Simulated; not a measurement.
**K3Ge: one candidate of a structure search**

Aim: relax a trial structure of K3Ge and see where it ends.

Program: an electronic-structure code. Level of theory: DFT PBE, scalar-relativistic, plane waves, PAW. These are calculated values, not measurements.

### Step 1. The structure to begin with

The structure is hexagonal, space group P-6m2 (No. 187). Conventional cell: a = 4.501 Å, b = 4.501 Å, c = 12.868 Å, α = 90.00°, β = 90.00°, γ = 120.00°. K (site symmetry 3m) has 3 Ge at 3.66 Å in its first shell of neighbours. Around Ge (site symmetry -6m2) lie 6 K at 3.66 Å.

Coordinates:

```
CELL_PARAMETERS angstrom
4.50055 0.00000 0.00000
-2.25027 3.89759 0.00000
0.00000 0.00000 12.86812
ATOMIC_POSITIONS crystal
K 0.33333 0.66667 0.20016
K 0.00000 0.00000 0.50000
K 0.33333 0.66667 0.79984
Ge 0.00000 0.00000 0.00000
```

A structure generator made this guess: close-packed layers stacked ABAB|A (P-6m2, No. 187). Lengths come from tabulated atomic sizes and are only a guess.

### Step 2. Probe: one point on a coarse mesh

File input.yaml:

```yaml
crystal:
  lattice:
    - [4.50054852, 0.0, 0.0]
    - [-2.25027426, 3.89758935, 0.0]
    - [0.0, 0.0, 12.86812063]
  atoms:
    - { symbol: K, position: [0.33333333, 0.66666667, 0.20016089] }
    - { symbol: K, position: [0.0, 0.0, 0.5] }
    - { symbol: K, position: [0.33333333, 0.66666667, 0.79983911] }
    - { symbol: Ge, position: [0.0, 0.0, 0.0] }
basis:
  ecutwfc: 420
kpoints:
  mp_grid: { grid: [6, 6, 2] }
hamiltonian:
  xc: pbe
scf:
  occupations: { method: gaussian, width: 0.1 }
  lower_state_search: "off"
output:
  forces: true
  stress: true
  eigenvalues: true
```

Command:

```bash
$ dft run input.yaml --threads 1 --pin off --max-ram 2560MiB --backend cpu --events-out ev --progress --plain --runs-dir out
```

What it wrote (excerpt; [...] marks lines left out):

```text
[...]
SCF converged after 10 iterations
Free energy (F): -8907.250883 eV
[...]
E sigma→0 (E₀):  -8907.245738 eV
Entropy (-TS):   -0.010288 eV (-2.572 meV/atom)
Fermi energy:    2.373955 eV
[...]
--- Forces (eV/Å), atoms counted from 1 ---
  atom   1  K     -0.00000000     0.00000000    -0.35358964
  atom   2  K      0.00000000    -0.00000000     0.00000000
  atom   3  K     -0.00000000     0.00000000     0.35358964
  atom   4  Ge    -0.00000000     0.00000000     0.00000000
[...]
--- Stress (GPa, compression-positive) ---
       -0.719612      -0.000000       0.000000
       -0.000000      -0.719612       0.000000
        0.000000       0.000000      -0.872273
  P = ⅓ Tr σ = -0.7705 GPa (-7.705 kbar)
--- Band table (eV; the first three rows and the last of 14) ---
  k-point 0: bands = ["-29.8754", "-28.9843", "-28.9841", "-22.1513", "-22.1513", "-22.0248", "-22.0248", "-21.9794", "-13.3749", "-13.3202", "-13.3202", "-12.4879", "-12.4742", "-12.4409", "-12.4409", "-12.4403", "-12.4403", "-5.2012", "0.4346", "0.8348", "2.6994", "3.0443", "3.9400", [...]
[...]
```

Run time: 11 s. Hardware: 1 thread of Arm Neoverse N1, shared host; peak memory 0.38 GiB.

From the probe: pressure -0.8 GPa, largest force 0.35 eV/Å, gap on this mesh none (metal). The relaxation goes to the converged mesh at once.

### Step 3. Final relaxation

Edit input.yaml of step 2 so:

```diff
@@ -13,3 +13,3 @@
 kpoints:
-  mp_grid: { grid: [6, 6, 2] }
+  mp_grid: { grid: [12, 12, 4] }
 hamiltonian:
@@ -18,3 +18,2 @@
   occupations: { method: gaussian, width: 0.1 }
-  lower_state_search: "off"
 output:
@@ -23 +22,6 @@
   eigenvalues: true
+relax:
+  adjacent_minimum: "off"
+  f_tol: 0.01
+  max_steps: 80
+  cell: { stress_tol: 0.05 }
```

Command:

```bash
$ dft run input.yaml --threads 1 --pin off --max-ram 2560MiB --backend cpu --events-out ev --progress --plain --runs-dir out
```

What it wrote:

```text
Warning: RAYON_NUM_THREADS=1 ignored (pool sized by the plan → 1); use --threads N
Engine: dft, aarch64-unknown-linux-gnu
Pseudopotentials: kind: paw
Pseudopotential: K, paw, valence charge 9, recommended cutoff 420 eV (normal), K.paw
Pseudopotential: Ge, paw, valence charge 14, recommended cutoff 420 eV (normal), Ge.paw
Functional definition: PBE
  parameter kappa = 0.804
  parameter beta = 0.06672455060314922
  exchange = pbe_x(kappa = kappa, mu = beta*pi^2/3)
  correlation = pbe_c(beta = beta)
Crystal: 4 atoms, lattice volume = 225.723 Å³
Basis set: ecut = 420 eV, 4405 PW (Γ), exchange–correlation on 64×64×180 points (8 copies of the dense FFT grid, shifted against one another)
Bands: 25, of which v1, the nominal top of the filled ones, is band 21 counted from 1 (20 counted from 0)
Symmetry: 12 space group operations
Space group: P-6m2 (ITA 187), of the structure as read, at distance tolerance 6.1e-5 Å
k-points: 57 of 576 (time reversal used)
Non-local potential: K, projectors of the file, l = 0: 3, l = 1: 2, l = 2: 2
Non-local potential: Ge, projectors of the file, l = 0: 2, l = 1: 2, l = 2: 3, l = 3: 1
PAW form: soft (Blöchl's): semilocal exchange-correlation on the pseudo side does not see the compensation charge
PAW one-centre angular grid: K, 110 points (default); XC on 64 Gauss nodes
PAW one-centre angular grid: Ge, 590 points (default); XC on 64 Gauss nodes
Initial density: superposition of atomic densities (neutral atoms: chi_scale 0, normalization atom), corrected by the library's trained network
Initial wavefunctions: pseudopotential atomic-orbital guess
Functional: x = pbe(κ = 0.804, μ = 0.2195149727645171), c = pbe(β = 0.06672455060314922)
SCF iter   1: F=—  HF=-8907.274859 eV  |F-HF|=—  |Δ(HF+E_count)|=         —  Δρ=3.98e-3  dr2=7.32e-1  ethr=1.77e-3  ⟨swp⟩=6.8  Hψ=6789  notcnv=0
preconditioner: auto → Kerker (q_TF=auto, 2.053 Å⁻¹)  [metal: Δε(μ)=0.037 eV  Ē_g=2.106 eV  σ=0.100 eV  W_gap=0.20  n_scr=38 (ndim 8)  ℏωp=5.5 eV  f_vac=0.000  D(μ)=2.93/eV (n_scr^D=6)]
SCF iter   2: F=—  HF=-8907.238919 eV  |F-HF|=—  |Δ(HF+E_count)|=   3.59e-2  Δρ=1.89e-3  dr2=2.33e-1  ethr=1.77e-3  ⟨swp⟩=1.0  Hψ=1881  notcnv=0
SCF iter   3: F=—  HF=-8907.224676 eV  |F-HF|=—  |Δ(HF+E_count)|=   1.42e-2  Δρ=1.15e-3  dr2=2.67e-2  ethr=5.68e-4  ⟨swp⟩=1.0  Hψ=1420  notcnv=0
SCF iter   4: F=—  HF=-8907.221575 eV  |F-HF|=—  |Δ(HF+E_count)|=   3.10e-3  Δρ=7.53e-4  dr2=8.24e-3  ethr=6.51e-5  ⟨swp⟩=2.0  Hψ=1716  notcnv=0
SCF iter   5: F=—  HF=-8907.219196 eV  |F-HF|=—  |Δ(HF+E_count)|=   2.38e-3  Δρ=3.62e-4  dr2=8.25e-4  ethr=2.01e-5  ⟨swp⟩=2.0  Hψ=2423  notcnv=0
SCF iter   6: F=—  HF=-8907.219181 eV  |F-HF|=—  |Δ(HF+E_count)|=   1.52e-5  Δρ=1.45e-4  dr2=2.99e-4  ethr=2.01e-6  ⟨swp⟩=2.0  Hψ=1540  notcnv=0
SCF iter   7: F=—  HF=-8907.219176 eV  |F-HF|=—  |Δ(HF+E_count)|=   5.34e-6  Δρ=5.15e-5  dr2=2.77e-5  ethr=7.30e-7  ⟨swp⟩=1.5  Hψ=1455  notcnv=0
SCF iter   8: F=—  HF=-8907.219303 eV  |F-HF|=—  |Δ(HF+E_count)|=   1.27e-4  Δρ=1.93e-5  dr2=1.93e-6  ethr=6.76e-8  ⟨swp⟩=2.0  Hψ=1533  notcnv=0  defer=7
SCF iter   9: F=—  HF=-8907.219303 eV  |F-HF|=—  |Δ(HF+E_count)|=   5.91e-8  Δρ=5.13e-6  dr2=1.34e-7  ethr=4.72e-9  ⟨swp⟩=2.0  Hψ=2421  notcnv=0  defer=7
SCF iter  10: F=-8907.219303 eV  HF=-8907.219303 eV  |F-HF|=8.57e-9  |Δ(HF+E_count)|=   7.02e-8  Δρ=2.09e-6  dr2=2.16e-8  ethr=2.44e-10  ⟨swp⟩=6.6  Hψ=5554  notcnv=0
SCF 1 converged in 10 iterations: F = -8907.219303 eV  dr2 = 2.16e-8
relax step   1: F+E_penalty+E_count = -8907.21930310 eV  Δ(F+E_penalty+E_count) = +0.000e0 eV  max|allowed force component| = 3.539e-1 eV/Å  Δτ_max = 0.0000 Å  P = -0.759 GPa  Ω = 225.723 Å³  (10 SCF iters, dr2 threshold 1.00e-7 eV, accepted)
Crystal: 4 atoms, lattice volume = 221.972 Å³
Basis set: ecut = 420 eV, 4345 PW (Γ), exchange–correlation on 64×64×180 points (8 copies of the dense FFT grid, shifted against one another)
Initial density: handed on by an earlier stage of this run
Initial wavefunctions: those handed on with the density
iter 1 solved again at ethr=3.58e-4 eV; its pass at ethr=3.10e-3 eV (dr2=1.47e-1 eV) is discarded
SCF iter   1: F=—  HF=-8907.297020 eV  |F-HF|=—  |Δ(HF+E_count)|=         —  Δρ=2.26e-3  dr2=1.40e-1  ethr=3.58e-4  ⟨swp⟩=1.0  Hψ=7744  notcnv=0
preconditioner: auto → Kerker (q_TF=auto, 2.059 Å⁻¹)  [metal: Δε(μ)=0.010 eV  Ē_g=2.072 eV  σ=0.100 eV  W_gap=0.05  n_scr=38 (ndim 8)  ℏωp=5.6 eV  f_vac=0.000  D(μ)=3.40/eV (n_scr^D=12)]
SCF iter   2: F=—  HF=-8907.288926 eV  |F-HF|=—  |Δ(HF+E_count)|=   8.09e-3  Δρ=9.41e-4  dr2=3.55e-2  ethr=3.41e-4  ⟨swp⟩=1.0  Hψ=1425  notcnv=0
SCF iter   3: F=—  HF=-8907.286455 eV  |F-HF|=—  |Δ(HF+E_count)|=   2.47e-3  Δρ=3.48e-4  dr2=2.18e-3  ethr=8.65e-5  ⟨swp⟩=1.0  Hψ=1425  notcnv=0
SCF iter   4: F=—  HF=-8907.286278 eV  |F-HF|=—  |Δ(HF+E_count)|=   1.77e-4  Δρ=2.36e-4  dr2=4.26e-4  ethr=5.31e-6  ⟨swp⟩=2.0  Hψ=1710  notcnv=0
SCF iter   5: F=—  HF=-8907.286125 eV  |F-HF|=—  |Δ(HF+E_count)|=   1.52e-4  Δρ=9.84e-5  dr2=9.41e-5  ethr=1.04e-6  ⟨swp⟩=2.0  Hψ=2420  notcnv=0
SCF iter   6: F=—  HF=-8907.286257 eV  |F-HF|=—  |Δ(HF+E_count)|=   1.31e-4  Δρ=3.64e-5  dr2=7.85e-6  ethr=2.29e-7  ⟨swp⟩=1.5  Hψ=1456  notcnv=0
SCF iter   7: F=—  HF=-8907.286257 eV  |F-HF|=—  |Δ(HF+E_count)|=   6.01e-7  Δρ=1.14e-5  dr2=6.11e-7  ethr=1.91e-8  ⟨swp⟩=2.0  Hψ=2045  notcnv=0
SCF iter   8: F=-8907.286258 eV  HF=-8907.286258 eV  |F-HF|=4.08e-8  |Δ(HF+E_count)|=   3.20e-7  Δρ=4.25e-6  dr2=9.56e-8  ethr=9.76e-10  ⟨swp⟩=5.9  Hψ=5569  notcnv=0
SCF 2 converged in 8 iterations: F = -8907.286258 eV  dr2 = 9.56e-8
relax step   2: F+E_penalty+E_count = -8907.28625756 eV  Δ(F+E_penalty+E_count) = -6.695e-2 eV  max|allowed force component| = 2.618e-1 eV/Å  Δτ_max = 0.0826 Å  P = -0.577 GPa  Ω = 221.972 Å³  energy of the carried Pulay correction = +6.428e-5 eV  (8 SCF iters, dr2 threshold 4.00e-7 eV, accepted)
Crystal: 4 atoms, lattice volume = 212.491 Å³
Basis set: ecut = 420 eV, 4213 PW (Γ), exchange–correlation on 64×64×180 points (8 copies of the dense FFT grid, shifted against one another)
iter 1 solved again at ethr=1.90e-3 eV; its pass at ethr=3.10e-3 eV (dr2=7.77e-1 eV) is discarded
SCF iter   1: F=—  HF=-8907.407619 eV  |F-HF|=—  |Δ(HF+E_count)|=         —  Δρ=5.30e-3  dr2=7.81e-1  ethr=1.90e-3  ⟨swp⟩=1.0  Hψ=8396  notcnv=0
preconditioner: auto → Kerker (q_TF=auto, 2.074 Å⁻¹)  [metal: Δε(μ)=0.034 eV  Ē_g=2.219 eV  σ=0.100 eV  W_gap=0.19  n_scr=38 (ndim 8)  ℏωp=5.7 eV  f_vac=0.000  D(μ)=2.60/eV (n_scr^D=4)]
SCF iter   2: F=—  HF=-8907.363317 eV  |F-HF|=—  |Δ(HF+E_count)|=   4.43e-2  Δρ=2.25e-3  dr2=1.87e-1  ethr=1.90e-3  ⟨swp⟩=1.0  Hψ=1425  notcnv=0
SCF iter   3: F=—  HF=-8907.350305 eV  |F-HF|=—  |Δ(HF+E_count)|=   1.30e-2  Δρ=7.85e-4  dr2=9.03e-3  ethr=4.55e-4  ⟨swp⟩=1.0  Hψ=1425  notcnv=0
SCF iter   4: F=—  HF=-8907.349463 eV  |F-HF|=—  |Δ(HF+E_count)|=   8.42e-4  Δρ=4.80e-4  dr2=1.87e-3  ethr=2.20e-5  ⟨swp⟩=2.0  Hψ=1887  notcnv=0
SCF iter   5: F=—  HF=-8907.348865 eV  |F-HF|=—  |Δ(HF+E_count)|=   5.98e-4  Δρ=2.03e-4  dr2=3.10e-4  ethr=4.57e-6  ⟨swp⟩=2.0  Hψ=2419  notcnv=0
SCF iter   6: F=—  HF=-8907.349020 eV  |F-HF|=—  |Δ(HF+E_count)|=   1.55e-4  Δρ=7.42e-5  dr2=2.13e-5  ethr=7.57e-7  ⟨swp⟩=1.2  Hψ=1445  notcnv=0
SCF iter   7: F=—  HF=-8907.349028 eV  |F-HF|=—  |Δ(HF+E_count)|=   8.10e-6  Δρ=2.54e-5  dr2=3.53e-6  ethr=5.20e-8  ⟨swp⟩=2.0  Hψ=1640  notcnv=0
SCF iter   8: F=—  HF=-8907.349030 eV  |F-HF|=—  |Δ(HF+E_count)|=   1.77e-6  Δρ=8.83e-6  dr2=5.64e-7  ethr=8.60e-9  ⟨swp⟩=2.0  Hψ=1631  notcnv=0
SCF iter   9: F=-8907.349030 eV  HF=-8907.349030 eV  |F-HF|=1.87e-8  |Δ(HF+E_count)|=   1.59e-7  Δρ=3.67e-6  dr2=9.51e-8  ethr=9.76e-10  ⟨swp⟩=6.0  Hψ=5987  notcnv=0
SCF 3 converged in 9 iterations: F = -8907.349030 eV  dr2 = 9.51e-8
relax step   3: F+E_penalty+E_count = -8907.34903032 eV  Δ(F+E_penalty+E_count) = -6.277e-2 eV  max|allowed force component| = 4.340e-2 eV/Å  Δτ_max = 0.1950 Å  P = +0.088 GPa  Ω = 212.491 Å³  energy of the carried Pulay correction = +2.316e-4 eV  (9 SCF iters, dr2 threshold 4.00e-7 eV, accepted)
[... 11 lines left out ...]
relax step   4: F+E_penalty+E_count = -8907.35108379 eV  Δ(F+E_penalty+E_count) = -2.053e-3 eV  max|allowed force component| = 6.039e-3 eV/Å  Δτ_max = 0.0265 Å  P = -0.019 GPa  Ω = 213.455 Å³  energy of the carried Pulay correction = +2.143e-4 eV  (7 SCF iters, dr2 threshold 1.51e-7 eV, accepted)
[... 12 lines left out ...]
relax step   5: F+E_penalty+E_count = -8907.35205878 eV  Δ(F+E_penalty+E_count) = -9.750e-4 eV  max|allowed force component| = 1.036e-2 eV/Å  Δτ_max = 0.0021 Å  P = -0.023 GPa  Ω = 213.188 Å³  energy of the carried Pulay correction = +2.191e-4 eV  (8 SCF iters, dr2 threshold 2.55e-8 eV, accepted)
[... 15 lines left out ...]
relax step   6: F+E_penalty+E_count = -8907.35501421 eV  Δ(F+E_penalty+E_count) = -2.955e-3 eV  max|allowed force component| = 1.315e-2 eV/Å  Δτ_max = 0.0053 Å  P = +0.004 GPa  Ω = 210.936 Å³  energy of the carried Pulay correction = +2.598e-4 eV  (10 SCF iters, dr2 threshold 1.65e-8 eV, accepted)
[... 14 lines left out ...]
relax step   7: F+E_penalty+E_count = -8907.35528004 eV  Δ(F+E_penalty+E_count) = -2.658e-4 eV  max|allowed force component| = 3.267e-3 eV/Å  Δτ_max = 0.0065 Å  P = +0.008 GPa  Ω = 211.687 Å³  energy of the carried Pulay correction = +2.462e-4 eV  (9 SCF iters, dr2 threshold 1.08e-8 eV, accepted)
[... 14 lines left out ...]
relax step   8: F+E_penalty+E_count = -8907.35531397 eV  Δ(F+E_penalty+E_count) = -3.392e-5 eV  max|allowed force component| = 8.291e-4 eV/Å  Δτ_max = 0.0035 Å  P = +0.008 GPa  Ω = 211.889 Å³  energy of the carried Pulay correction = +2.425e-4 eV  (10 SCF iters, accepted)
Basis set: ecut = 420 eV, 4165 PW (Γ), exchange–correlation on 60×60×180 points (8 copies of the dense FFT grid, shifted against one another)
Initial wavefunctions: pseudopotential atomic-orbital guess (no wavefunctions were taken with the density)
iter 1 solved again at ethr=1.25e-7 eV; its pass at ethr=3.10e-3 eV (dr2=5.12e-5 eV) is discarded
SCF iter   1: F=—  HF=-8907.354283 eV  |F-HF|=—  |Δ(HF+E_count)|=         —  Δρ=9.47e-5  dr2=1.03e-6  ethr=1.25e-7  ⟨swp⟩=3.4  Hψ=10635  notcnv=0
preconditioner: auto → Kerker (q_TF=auto, 2.075 Å⁻¹)  [metal: Δε(μ)=0.007 eV  Ē_g=2.118 eV  σ=0.100 eV  W_gap=0.04  n_scr=38 (ndim 8)  ℏωp=5.7 eV  f_vac=0.000  D(μ)=4.02/eV (n_scr^D=24)]
SCF iter   2: F=—  HF=-8907.354889 eV  |F-HF|=—  |Δ(HF+E_count)|=   6.07e-4  Δρ=4.87e-5  dr2=4.37e-7  ethr=2.52e-9  ⟨swp⟩=2.0  Hψ=2434  notcnv=0
SCF iter   3: F=—  HF=-8907.355013 eV  |F-HF|=—  |Δ(HF+E_count)|=   1.23e-4  Δρ=2.09e-5  dr2=9.83e-8  ethr=1.07e-9  ⟨swp⟩=2.0  Hψ=1625  notcnv=0
SCF iter   4: F=—  HF=-8907.355039 eV  |F-HF|=—  |Δ(HF+E_count)|=   2.69e-5  Δρ=1.62e-6  dr2=1.25e-8  ethr=2.40e-10  ⟨swp⟩=2.0  Hψ=2432  notcnv=0
SCF iter   5: F=—  HF=-8907.355040 eV  |F-HF|=—  |Δ(HF+E_count)|=   4.13e-8  Δρ=5.30e-7  dr2=3.75e-9  ethr=3.05e-11  ⟨swp⟩=2.0  Hψ=1710  notcnv=0
SCF iter   6: F=—  HF=-8907.355040 eV  |F-HF|=—  |Δ(HF+E_count)|=  5.09e-10  Δρ=2.24e-7  dr2=5.73e-10  ethr=9.15e-12  ⟨swp⟩=1.0  Hψ=1425  notcnv=0
SCF iter   7: F=—  HF=-8907.355040 eV  |F-HF|=—  |Δ(HF+E_count)|=  2.75e-10  Δρ=8.17e-8  dr2=7.61e-11  ethr=1.40e-12  ⟨swp⟩=2.0  Hψ=1522  notcnv=0
SCF iter   8: F=-8907.355040 eV  HF=-8907.355040 eV  |F-HF|=3.64e-12  |Δ(HF+E_count)|=  1.64e-11  Δρ=2.58e-8  dr2=4.70e-12  ethr=1.00e-12  ⟨swp⟩=4.0  Hψ=4224  notcnv=0
SCF 9 converged in 8 iterations: F = -8907.355040 eV  dr2 = 4.70e-12
relax step   9: F+E_penalty+E_count = -8907.35503954 eV  Δ(F+E_penalty+E_count) = +2.744e-4 eV  max|allowed force component| = 8.143e-4 eV/Å  Δτ_max = 0.0000 Å  P = +0.008 GPa  Ω = 211.889 Å³  stress off target by 1.23e-2 GPa  SCF on the basis re-selected at this cell (its energy is not comparable with the rows above)  (8 SCF iters)
basis re-selected at this cell: Δ(F+E_penalty+E_count) = +2.744e-4 eV, ΔP = +0.001 GPa vs the last step (what re-selecting the basis moved, of the pressure what is left beyond the Pulay correction that the steps carried, after the strain that the cell walked since its last selection, with what the two solves' SCF thresholds leave and, on support functions, any second-order correction that the steps lacked; it is no measure of the basis error at this ecutwfc). The dense FFT grid was sized anew with the basis: this SCF ran on 30×30×90 points, the steps before it on 32×32×90, so part of this shift can come from that change (see relax.cell in the input reference). This SCF's stress stands 1.23e-2 GPa from its target on what of the cell is left free (relax.cell.stress_tol is 5.00e-2 GPa) and its largest allowed force component is 8.14e-4 eV/Å (relax.f_tol is 1.00e-2 eV/Å): within both
SCF converged after 8 iterations
Free energy (F): -8907.355040 eV
Harris-Foulkes:  -8907.355040 eV  (|F-HF|=3.64e-12)
Internal energy: -8907.334930 eV  (E = F + TS)
E sigma→0 (E₀):  -8907.344985 eV
Entropy (-TS):   -0.020109 eV (-5.027 meV/atom)
Fermi energy:    2.615786 eV
--- Per-component energies (eV) ---
  E_band       = -610.312581
  E_kinetic    = 867.263727
  E_local      = -6093.058639  (includes V_loc(G=0)·N_el)
  E_nonlocal   = 453.528831
  E_hartree    = 2553.976929
  E_xc         = -476.544406
  E_vxc        = -553.097251  (∫ρ·V_xc dr)
  E_paw        = -4361.722468  (= ΣΔE_a)
  E_vpaw       = -392.903451  (= ΣTr[D̂ρ^β])
  E_aug_tail   = 0.000275  (compensation charges beyond the density's cutoff)
  E_ewald      = -1850.779180
  E_smearing   = -0.020109  (= −TS)
  E_closure    = -0.000000  (closes the sum)
  Σ components = -8907.355040   (vs F -8907.355040, Δ=0.00e0)
--- Forces (eV/Å), atoms counted from 1 ---
  atom   1  K     -0.00000000    -0.00000000    -0.00081433
  atom   2  K      0.00000000     0.00000000    -0.00000000
  atom   3  K     -0.00000000    -0.00000000     0.00081433
  atom   4  Ge     0.00000000    -0.00000000    -0.00000000
  max |Σ_I F_I| component: 2.00e-17 eV/Å
--- Stress (GPa, compression-positive) ---
        0.006317       0.000000      -0.000000
       -0.000000       0.006317       0.000000
       -0.000000       0.000000       0.012271
  P = ⅓ Tr σ = 0.0083 GPa (0.083 kbar)
--- Band table (eV; the first three rows and the last of 57) ---
  k-point 0: bands = ["-29.5297", "-28.4705", "-28.4696", "-21.6862", "-21.6862", "-21.5682", "-21.5682", "-21.5242", "-13.0197", "-12.9631", "-12.9631", "-12.0122", "-11.9752", "-11.9206", "-11.9206", "-11.9184", "-11.9184", "-4.9976", "0.7820", "1.0581", "2.9347", "3.3340", "4.3666", "4.3666", "5.9675"]
  k-point 1: bands = ["-29.5297", "-28.4705", "-28.4696", "-21.6862", "-21.6862", "-21.5682", "-21.5682", "-21.5242", "-13.0197", "-12.9631", "-12.9631", "-12.0120", "-11.9754", "-11.9206", "-11.9206", "-11.9184", "-11.9184", "-4.9975", "0.6632", "1.3002", "2.4513", "3.8795", "4.3666", "4.3666", "5.4823"]
  k-point 2: bands = ["-29.5297", "-28.4705", "-28.4696", "-21.6862", "-21.6862", "-21.5682", "-21.5682", "-21.5242", "-13.0197", "-12.9631", "-12.9631", "-12.0117", "-11.9757", "-11.9206", "-11.9206", "-11.9184", "-11.9184", "-4.9975", "0.5964", "1.5959", "2.0521", "4.3666", "4.3666", "4.4197", "4.9487"]
  k-point 56: bands = ["-29.5210", "-28.4613", "-28.4606", "-21.6852", "-21.6852", "-21.5688", "-21.5686", "-21.5231", "-13.0436", "-13.0433", "-13.0004", "-12.0150", "-12.0069", "-12.0053", "-12.0007", "-11.9756", "-11.9520", "-4.3142", "1.8928", "2.0325", "2.6446", "3.9482", "4.0112", "4.6003", "4.6218"]
--- Relaxed structure (8 steps of the walk, 8 accepted, 1 SCFs on fresh bases) ---
  F+E_penalty+E_count = -8907.35503954 eV   max|allowed force component| = 8.143e-4 eV/Å   (the final SCF, on the basis selected at the relaxed cell)
  cell:  # Å, volume = 211.8888 Å³
    - [4.333905977213432, -1.8501038834238428e-17, 3.7962002686935825e-34]
    - [-2.166952988606716, 3.753272673880055, -2.9842750033953443e-33]
    - [1.0854224273245554e-33, -9.226090632258733e-33, 13.026218356752976]
  atoms:
    - { symbol: K, position: [0.3333333333333333, 0.6666666666666666, 0.17963094746990452] }
    - { symbol: K, position: [-1.8503717008154225e-17, -9.251858607474686e-18, 0.49999999999999994] }
    - { symbol: K, position: [0.3333333333333333, 0.6666666666666666, 0.8203690525300955] }
    - { symbol: Ge, position: [-1.8503717008154225e-17, -9.251858607474686e-18, -2.5276468965278212e-20] }
```

Wall time 8.4 min (1 thread of Arm Neoverse N1, shared host); peak memory 0.57 GiB.

Relaxation path:

| step | E - E(step 1) (eV/cell) | largest force component (eV/Å) | pressure (GPa) | volume (Å³) |
| --- | --- | --- | --- | --- |
| 1 | 0.0000 | 0.3539 | -0.76 | 225.72 |
| 2 | -0.0670 | 0.2618 | -0.58 | 221.97 |
| 3 | -0.1297 | 0.0434 | 0.09 | 212.49 |
| 4 | -0.1318 | 0.0060 | -0.02 | 213.46 |
| 5 | -0.1328 | 0.0104 | -0.02 | 213.19 |
| 6 | -0.1357 | 0.0131 | 0.00 | 210.94 |
| 7 | -0.1360 | 0.0033 | 0.01 | 211.69 |
| 8 | -0.1360 | 0.0008 | 0.01 | 211.89 |
| 9 | -0.1357 | 0.0008 | 0.01 | 211.89 |

Step 1 is the start. Step 9 repeats the geometry before it on a plane-wave basis chosen anew for that cell, so its energy need not be comparable with the rows above.

|  | before | after | change |
| --- | --- | --- | --- |
| a (Å) | 4.501 | 4.334 | -3.7 % |
| b (Å) | 4.501 | 4.334 | -3.7 % |
| c (Å) | 12.868 | 13.026 | +1.2 % |
| volume (Å³/atom) | 56.43 | 52.97 | -6.1 % |
| shortest distance (Å) | 3.659 | 3.426 | -6.4 % |
| space group (0.01 Å) | P-6m2 | P-6m2 | same |

The run keeps the 12 symmetry operations of the start, so it could not have lowered the symmetry.

[end of part 1 of 2]
